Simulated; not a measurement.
# Monolayer Nb2S2N (M2XT2-hcp type, a generated structure): relaxation and tunnelling images, part 2 of 3

Aim: relax monolayer Nb2S2N (M2XT2-hcp type, a generated structure), then simulate its STM images at several biases.

DFT PBE+D3(BJ), scalar-relativistic, plane waves, PAW. Earlier steps stand in the parts before.

## Step 4: Relaxing the atoms

input.yaml reads:

```yaml
crystal:
  lattice:
    - [3.1303769894, 0.0, 0.0]
    - [-1.5651884947, 2.7109859962, 0.0]
    - [0.0, 0.0, 23.9325413874]
  atoms:
    - { symbol: Nb, position: [0.3333333333, 0.6666666667, 0.5547652524] }
    - { symbol: Nb, position: [0.6666666667, 0.3333333333, 0.4452347486] }
    - { symbol: "N", position: [0.0, 0.0, 0.500000002] }
    - { symbol: S, position: [0.0, 0.0, 0.6239429882] }
    - { symbol: S, position: [0.0, 0.0, 0.3760570118] }
basis:
  ecutwfc: 420.0
  fft_grid_basis: typed
kpoints:
  mp_grid: { grid: [9, 9, 1] }
hamiltonian:
  xc: pbe
  dispersion: d3bj
  pseudopotentials: { kind: paw }
scf:
  occupations: { method: gaussian, width: 0.05 }
output:
  forces: true
  eigenvalues: true
efield:
  axis: 3
  dipole_correction: true
  ramp_width: 0.04
relax:
  adjacent_minimum: "off"
  f_tol: 0.04
  max_steps: 40
```

Started as:

```bash
$ dft run input.yaml --threads 1 --pin off --max-ram 2211MiB --backend cpu --events-out ev --progress --plain --runs-dir out
```

The log of the run:

```text
Warning: RAYON_NUM_THREADS=1 ignored (pool sized by the plan → 1); use --threads N
Engine: dft, aarch64-unknown-linux-gnu
Pseudopotentials: kind: paw
Pseudopotential: Nb, paw, valence charge 13, recommended cutoff 420 eV (normal), Nb.paw
Pseudopotential: N, paw, valence charge 5, recommended cutoff 420 eV (normal), N.paw
Pseudopotential: S, paw, valence charge 6, recommended cutoff 420 eV (normal), S.paw
Functional definition: PBE
  parameter kappa = 0.804
  parameter beta = 0.06672455060314922
  exchange = pbe_x(kappa = kappa, mu = beta*pi^2/3)
  correlation = pbe_c(beta = beta)
Crystal: 5 atoms, lattice volume = 203.101 Å³
Basis set: ecut = 420 eV, 3919 PW (Γ), exchange–correlation on 48×48×320 points (8 copies of the dense FFT grid, shifted against one another)
Bands: 27, of which v1, the nominal top of the filled ones, is band 22 counted from 1 (21 counted from 0)
Symmetry: 6 space group operations
k-points: 12 of 81 (time reversal used)
Non-local potential: Nb, projectors of the file, l = 0: 3, l = 1: 2, l = 2: 2, l = 3: 1
Non-local potential: N, projectors of the file, l = 0: 2, l = 1: 2, l = 2: 1
Non-local potential: S, projectors of the file, l = 0: 2, l = 1: 2, l = 2: 2
PAW form: soft (Blöchl's): semilocal exchange-correlation on the pseudo side does not see the compensation charge
PAW one-centre angular grid: Nb, 590 points (default); XC on 64 Gauss nodes
PAW one-centre angular grid: N, 110 points (default); XC on 64 Gauss nodes
PAW one-centre angular grid: S, 110 points (default); XC on 64 Gauss nodes
Initial density: superposition of atomic densities (neutral atoms: chi_scale 0, normalization atom), corrected by the library's trained network
Initial wavefunctions: pseudopotential atomic-orbital guess
Functional: x = pbe(κ = 0.804, μ = 0.2195149727645171), c = pbe(β = 0.06672455060314922)
SCF iter   1: F=—  HF=-11300.013385 eV  |F-HF|=—  |Δ(HF+E_count)|=         —  Δρ=5.99e-3  dr2=2.49e-1  ethr=1.77e-3  p=0.000 e·Å  D=5.07e-9 V/Å  ΔV_dip=-0.00 eV  dr2_dipole=4.27e-7  V_vac-E_F(+/−)=5.41/5.41 eV  ⟨swp⟩=9.5  Hψ=1968  notcnv=0
efield: sawtooth ramp at fractional position 0.9800 (placed from the atoms, in the widest stretch of the axis that holds none; the zero of the levels goes with the place), width 0.0400; the density the first Hamiltonian is built on has a dipole p = 0.000 e·Å; the dipole correction subtracts the counter field D = 5.07e-9 V/Å, which shifts the + side's vacuum level by -0.00 eV against the − side's; the planar-averaged density in the ramp window peaks in size at 1.6e-5 e/Å³
preconditioner: auto → LDOS  [insulator: Δε(μ)=0.113 eV  Ē_g=8.339 eV  σ=0.050 eV  W_gap=0.58  n_scr=16 (ndim 8)  ℏωp=13.5 eV  f_vac=0.607  D(μ)=1.69/eV (n_scr^D=8)  ε∞_Penn≈3.6  β→1.0]
SCF iter   2: F=—  HF=-11300.050883 eV  |F-HF|=—  |Δ(HF+E_count)|=   3.75e-2  Δρ=7.34e-3  dr2=5.65e-1  ethr=5.79e-4  p=0.000 e·Å  D=9.02e-5 V/Å  ΔV_dip=-0.00 eV  dr2_dipole=1.11e-6  V_vac-E_F(+/−)=6.12/6.12 eV  ⟨swp⟩=3.6  Hψ=658  notcnv=0  defer=13  recentre
SCF iter   3: F=—  HF=-11299.989800 eV  |F-HF|=—  |Δ(HF+E_count)|=   6.11e-2  Δρ=1.90e-3  dr2=2.21e-2  ethr=5.79e-4  p=0.000 e·Å  D=1.25e-5 V/Å  ΔV_dip=-0.00 eV  dr2_dipole=4.22e-8  V_vac-E_F(+/−)=5.57/5.57 eV  ⟨swp⟩=3.0  Hψ=523  notcnv=0  defer=13
SCF iter   4: F=—  HF=-11299.989656 eV  |F-HF|=—  |Δ(HF+E_count)|=   1.44e-4  Δρ=6.23e-4  dr2=1.17e-3  ethr=5.13e-5  p=-0.000 e·Å  D=-2.46e-5 V/Å  ΔV_dip=0.00 eV  dr2_dipole=3.72e-8  V_vac-E_F(+/−)=5.69/5.69 eV  ⟨swp⟩=1.9  Hψ=476  notcnv=0  defer=13
SCF iter   5: F=—  HF=-11299.989466 eV  |F-HF|=—  |Δ(HF+E_count)|=   1.89e-4  Δρ=2.41e-4  dr2=8.29e-5  ethr=2.73e-6  p=-0.000 e·Å  D=-6.99e-7 V/Å  ΔV_dip=0.00 eV  dr2_dipole=1.11e-9  V_vac-E_F(+/−)=5.67/5.67 eV  ⟨swp⟩=2.8  Hψ=597  notcnv=0  defer=13
SCF iter   6: F=—  HF=-11299.989499 eV  |F-HF|=—  |Δ(HF+E_count)|=   3.32e-5  Δρ=1.74e-4  dr2=6.12e-5  ethr=9.30e-8  p=-0.000 e·Å  D=-1.65e-5 V/Å  ΔV_dip=0.00 eV  dr2_dipole=4.52e-9  V_vac-E_F(+/−)=5.67/5.67 eV  ⟨swp⟩=13.0  Hψ=1911  notcnv=0
SCF iter   7: F=-11299.989472 eV  HF=-11299.989480 eV  |F-HF|=8.24e-6  |Δ(HF+E_count)|=   1.89e-5  Δρ=7.34e-5  dr2=1.02e-5  ethr=9.30e-8  p=0.000 e·Å  D=5.29e-6 V/Å  ΔV_dip=-0.00 eV  dr2_dipole=2.66e-9  V_vac-E_F(+/−)=5.67/5.67 eV  ⟨swp⟩=6.1  Hψ=1592  notcnv=0
SCF 1 converged in 7 iterations: F = -11299.989472 eV  dr2 = 1.02e-5
relax step   1: F+E_penalty+E_count = -11299.98947226 eV  Δ(F+E_penalty+E_count) = +0.000e0 eV  max|allowed force component| = 1.625e-1 eV/Å  Δτ_max = 0.0000 Å  (7 SCF iters, dr2 threshold 4.00e-5 eV, accepted)
Initial density: handed on by an earlier stage of this run
Initial wavefunctions: those handed on with the density
iter 1 solved again at ethr=5.47e-6 eV; its pass at ethr=3.10e-3 eV (dr2=2.35e-3 eV) is discarded
SCF iter   1: F=—  HF=-11299.990225 eV  |F-HF|=—  |Δ(HF+E_count)|=         —  Δρ=9.53e-4  dr2=2.30e-3  ethr=5.47e-6  p=0.000 e·Å  D=5.29e-6 V/Å  ΔV_dip=-0.00 eV  dr2_dipole=2.55e-9  V_vac-E_F(+/−)=5.66/5.66 eV  ⟨swp⟩=2.0  Hψ=1061  notcnv=0  defer=13
efield: sawtooth ramp at fractional position 0.9800 (handed on by an earlier solve), width 0.0400; the density the first Hamiltonian is built on has a dipole p = 0.000 e·Å; the dipole correction subtracts the counter field D = 5.29e-6 V/Å, which shifts the + side's vacuum level by -0.00 eV against the − side's; the planar-averaged density in the ramp window peaks in size at 4.1e-7 e/Å³
preconditioner: auto → LDOS  [insulator: Δε(μ)=0.116 eV  Ē_g=8.331 eV  σ=0.050 eV  W_gap=0.59  n_scr=16 (ndim 8)  ℏωp=13.5 eV  f_vac=0.611  D(μ)=1.72/eV (n_scr^D=8)  ε∞_Penn≈3.6  β→1.0]
SCF iter   2: F=—  HF=-11299.990296 eV  |F-HF|=—  |Δ(HF+E_count)|=   7.12e-5  Δρ=6.71e-4  dr2=2.95e-3  ethr=5.36e-6  p=-0.000 e·Å  D=-7.86e-6 V/Å  ΔV_dip=0.00 eV  dr2_dipole=2.96e-9  V_vac-E_F(+/−)=5.62/5.62 eV  ⟨swp⟩=2.0  Hψ=474  notcnv=0  defer=13
SCF iter   3: F=—  HF=-11299.989965 eV  |F-HF|=—  |Δ(HF+E_count)|=   3.31e-4  Δρ=1.49e-4  dr2=2.07e-4  ethr=5.36e-6  p=0.000 e·Å  D=1.78e-6 V/Å  ΔV_dip=-0.00 eV  dr2_dipole=3.80e-10  V_vac-E_F(+/−)=5.66/5.66 eV  ⟨swp⟩=2.0  Hψ=426  notcnv=0  defer=13
SCF iter   4: F=—  HF=-11299.989805 eV  |F-HF|=—  |Δ(HF+E_count)|=   1.59e-4  Δρ=3.74e-5  dr2=2.63e-6  ethr=4.80e-7  p=-0.000 e·Å  D=-5.58e-8 V/Å  ΔV_dip=0.00 eV  dr2_dipole=2.01e-13  V_vac-E_F(+/−)=5.65/5.65 eV  ⟨swp⟩=2.6  Hψ=479  notcnv=0  defer=13
SCF iter   5: F=-11299.989805 eV  HF=-11299.989805 eV  |F-HF|=6.26e-8  |Δ(HF+E_count)|=   2.98e-7  Δρ=1.08e-5  dr2=1.90e-7  ethr=3.84e-9  p=-0.000 e·Å  D=-2.27e-7 V/Å  ΔV_dip=0.00 eV  dr2_dipole=4.26e-12  V_vac-E_F(+/−)=5.65/5.65 eV  ⟨swp⟩=12.2  Hψ=1747  notcnv=0
SCF 2 converged in 5 iterations: F = -11299.989805 eV  dr2 = 1.90e-7
relax step   2: F+E_penalty+E_count = -11299.98980526 eV  Δ(F+E_penalty+E_count) = -3.330e-4 eV  max|allowed force component| = 1.120e-1 eV/Å  Δτ_max = 0.0109 Å  (5 SCF iters, dr2 threshold 1.65e-6 eV, accepted)
SCF iter   1: F=—  HF=-11299.990544 eV  |F-HF|=—  |Δ(HF+E_count)|=         —  Δρ=4.63e-4  dr2=6.02e-4  ethr=1.47e-5  p=-0.000 e·Å  D=-2.27e-7 V/Å  ΔV_dip=0.00 eV  dr2_dipole=4.61e-12  V_vac-E_F(+/−)=5.65/5.65 eV  ⟨swp⟩=2.0  Hψ=705  notcnv=0  defer=12
efield: sawtooth ramp at fractional position 0.9800 (handed on by an earlier solve), width 0.0400; the density the first Hamiltonian is built on has a dipole p = -0.000 e·Å; the dipole correction subtracts the counter field D = -2.27e-7 V/Å, which shifts the + side's vacuum level by +0.00 eV against the − side's; the planar-averaged density in the ramp window peaks in size at 4.3e-7 e/Å³
preconditioner: auto → LDOS  [insulator: Δε(μ)=0.117 eV  Ē_g=8.329 eV  σ=0.050 eV  W_gap=0.59  n_scr=16 (ndim 8)  ℏωp=13.5 eV  f_vac=0.610  D(μ)=1.73/eV (n_scr^D=8)  ε∞_Penn≈3.6  β→1.0]
SCF iter   2: F=—  HF=-11299.990535 eV  |F-HF|=—  |Δ(HF+E_count)|=   8.73e-6  Δρ=3.28e-4  dr2=8.07e-4  ethr=1.40e-6  p=0.000 e·Å  D=8.93e-7 V/Å  ΔV_dip=-0.00 eV  dr2_dipole=7.07e-11  V_vac-E_F(+/−)=5.68/5.68 eV  ⟨swp⟩=3.2  Hψ=732  notcnv=0  defer=13
SCF iter   3: F=—  HF=-11299.990452 eV  |F-HF|=—  |Δ(HF+E_count)|=   8.33e-5  Δρ=8.02e-5  dr2=9.37e-5  ethr=1.40e-6  p=-0.000 e·Å  D=-4.92e-7 V/Å  ΔV_dip=0.00 eV  dr2_dipole=1.10e-11  V_vac-E_F(+/−)=5.65/5.65 eV  ⟨swp⟩=2.0  Hψ=422  notcnv=0  defer=13
SCF iter   4: F=—  HF=-11299.990319 eV  |F-HF|=—  |Δ(HF+E_count)|=   1.33e-4  Δρ=2.66e-5  dr2=1.64e-6  ethr=2.18e-7  p=0.000 e·Å  D=9.30e-8 V/Å  ΔV_dip=-0.00 eV  dr2_dipole=3.65e-13  V_vac-E_F(+/−)=5.66/5.66 eV  ⟨swp⟩=2.1  Hψ=417  notcnv=0  defer=13
SCF iter   5: F=—  HF=-11299.990319 eV  |F-HF|=—  |Δ(HF+E_count)|=   1.52e-8  Δρ=6.65e-6  dr2=1.07e-7  ethr=3.82e-9  p=-0.000 e·Å  D=-1.08e-7 V/Å  ΔV_dip=0.00 eV  dr2_dipole=7.23e-13  V_vac-E_F(+/−)=5.66/5.66 eV  ⟨swp⟩=2.7  Hψ=569  notcnv=0  defer=13
SCF iter   6: F=-11299.990319 eV  HF=-11299.990319 eV  |F-HF|=1.37e-8  |Δ(HF+E_count)|=   1.41e-8  Δρ=2.36e-6  dr2=8.49e-9  ethr=2.33e-10  p=0.000 e·Å  D=4.43e-8 V/Å  ΔV_dip=-0.00 eV  dr2_dipole=1.49e-13  V_vac-E_F(+/−)=5.66/5.66 eV  ⟨swp⟩=10.8  Hψ=1559  notcnv=0
SCF 3 converged in 6 iterations: F = -11299.990319 eV  dr2 = 8.49e-9
relax step   3: F+E_penalty+E_count = -11299.99031897 eV  Δ(F+E_penalty+E_count) = -5.137e-4 eV  max|allowed force component| = 4.579e-3 eV/Å  Δτ_max = 0.0051 Å  (6 SCF iters, accepted)
SCF converged after 6 iterations
Free energy (F): -11299.990319 eV
Harris-Foulkes:  -11299.990319 eV  (|F-HF|=1.37e-8)
Internal energy: -11299.988156 eV  (E = F + TS)
E sigma→0 (E₀):  -11299.989238 eV
Entropy (-TS):   -0.002163 eV (-0.433 meV/atom)
Fermi energy:    1.361048 eV
Dipole field:    D = -0.000000 V/Å  (p = -0.000001 e·Å, saw-weighted, corrected)
Work function:   Φ+ = 5.6564 eV   Φ− = 5.6564 eV
Levels:          The Fermi level and band energies are counted from a zero that moves with the ramp; work functions are not
--- Per-component energies (eV) ---
  E_band       = -699.073182
  E_kinetic    = 1137.845120
  E_local      = -42731.857601  (includes V_loc(G=0)·N_el)
  E_nonlocal   = 339.305006
  E_hartree    = 20739.520438
  E_xc         = -608.241347
  E_vxc        = -681.098680  (∫ρ·V_xc dr)
  E_paw        = -7473.457158  (= ΣΔE_a)
  E_vpaw       = -242.307382  (= ΣTr[D̂ρ^β])
  E_aug_tail   = 0.000104  (compensation charges beyond the density's cutoff)
  E_efield     = 0.000000  (sawtooth field / dipole correction)
  E_vefield    = 0.000000  (∫n·V_field dr)
  E_ewald      = 17298.842488
  E_disp       = -1.945206  (pairwise vdW)
  E_smearing   = -0.002163  (= −TS)
  E_closure    = 0.000000  (closes the sum)
  Σ components = -11299.990319   (vs F -11299.990319, Δ=0.00e0)
--- Forces (eV/Å), atoms counted from 1 ---
  atom   1  Nb     0.00000000    -0.00000000     0.00251033
  atom   2  Nb     0.00000000     0.00000000    -0.00250656
  atom   3  N     -0.00000000     0.00000000    -0.00000250
  atom   4  S      0.00000000    -0.00000000    -0.00457913
  atom   5  S     -0.00000000     0.00000000     0.00457814
  max |Σ_I F_I| component: 2.81e-7 eV/Å
--- Band table (eV; the first three rows and the last of 12) ---
  k-point 0: bands = ["-54.0659", "-54.0129", "-30.4596", "-30.0069", "-29.8667", "-29.8667", "-29.8309", "-29.8309", "-14.6722", "-12.3902", "-11.9891", "-5.8299", "-3.5845", "-3.5845", "-2.9734", "-0.9825", "-0.7162", "-0.7162", "0.0714", "0.0714", "0.6863", "1.9463", "1.9463", "2.3887", "3.8685", "3.8685", "4.6571"]
  k-point 1: bands = ["-54.0552", "-54.0050", "-30.4343", "-30.0229", "-29.9332", "-29.9072", "-29.8910", "-29.8431", "-14.5514", "-12.2456", "-11.9255", "-5.5985", "-3.9074", "-3.5457", "-2.8789", "-1.4821", "-0.8553", "-0.6440", "-0.3953", "-0.1449", "0.8123", "1.2433", "2.1144", "3.1723", "3.7502", "3.9549", "4.2283"]
  k-point 2: bands = ["-54.0276", "-53.9855", "-30.3817", "-30.1870", "-30.0927", "-29.9634", "-29.9477", "-29.8780", "-14.2890", "-11.8601", "-11.7022", "-5.1180", "-4.4739", "-3.5429", "-2.9455", "-2.2932", "-1.6556", "-0.6792", "-0.6102", "-0.2928", "0.0709", "1.1383", "2.4678", "3.3248", "3.8998", "4.1864", "4.2863"]
  k-point 11: bands = ["-53.9495", "-53.9495", "-30.4568", "-30.3332", "-30.3332", "-30.2862", "-30.0095", "-30.0095", "-13.9096", "-10.6634", "-10.6498", "-5.1159", "-5.1159", "-4.1341", "-3.3336", "-3.3336", "-2.3323", "-2.3323", "-1.8316", "-1.2495", "1.0623", "1.0623", "3.6024", "3.6024", "4.6078", "4.9674", "4.9674"]
--- Relaxed structure (3 steps of the walk, 3 accepted, 0 SCFs on fresh bases) ---
  F+E_penalty+E_count = -11299.99031897 eV   max|allowed force component| = 4.579e-3 eV/Å
  atoms:
    - { symbol: Nb, position: [0.3333333333333333, 0.6666666666666667, 0.5545219050745005] }
    - { symbol: Nb, position: [0.6666666666666667, 0.3333333333333333, 0.4454780915640378] }
    - { symbol: N, position: [3.829571105915154e-24, -1.065625171287312e-34, 0.5000000053838336] }
    - { symbol: S, position: [-9.533254908292474e-20, 2.3473354467523284e-33, 0.6238587517486012] }
    - { symbol: S, position: [9.533365548967833e-20, -2.1993319507402024e-33, 0.376141249229027] }
```

Wall time 17 s (1 thread of Arm Neoverse V2, shared host); peak memory 0.4 GiB.

Relaxation path:

| step | energy from step 1 (eV/cell) | largest force component (eV/Å) |
| --- | --- | --- |
| 1 | 0.0000 | 0.1625 |
| 2 | -0.0003 | 0.1120 |
| 3 | -0.0008 | 0.0046 |

Step 1 is the start.

This gives work function 5.66 eV.

[end of part 2 of 3]
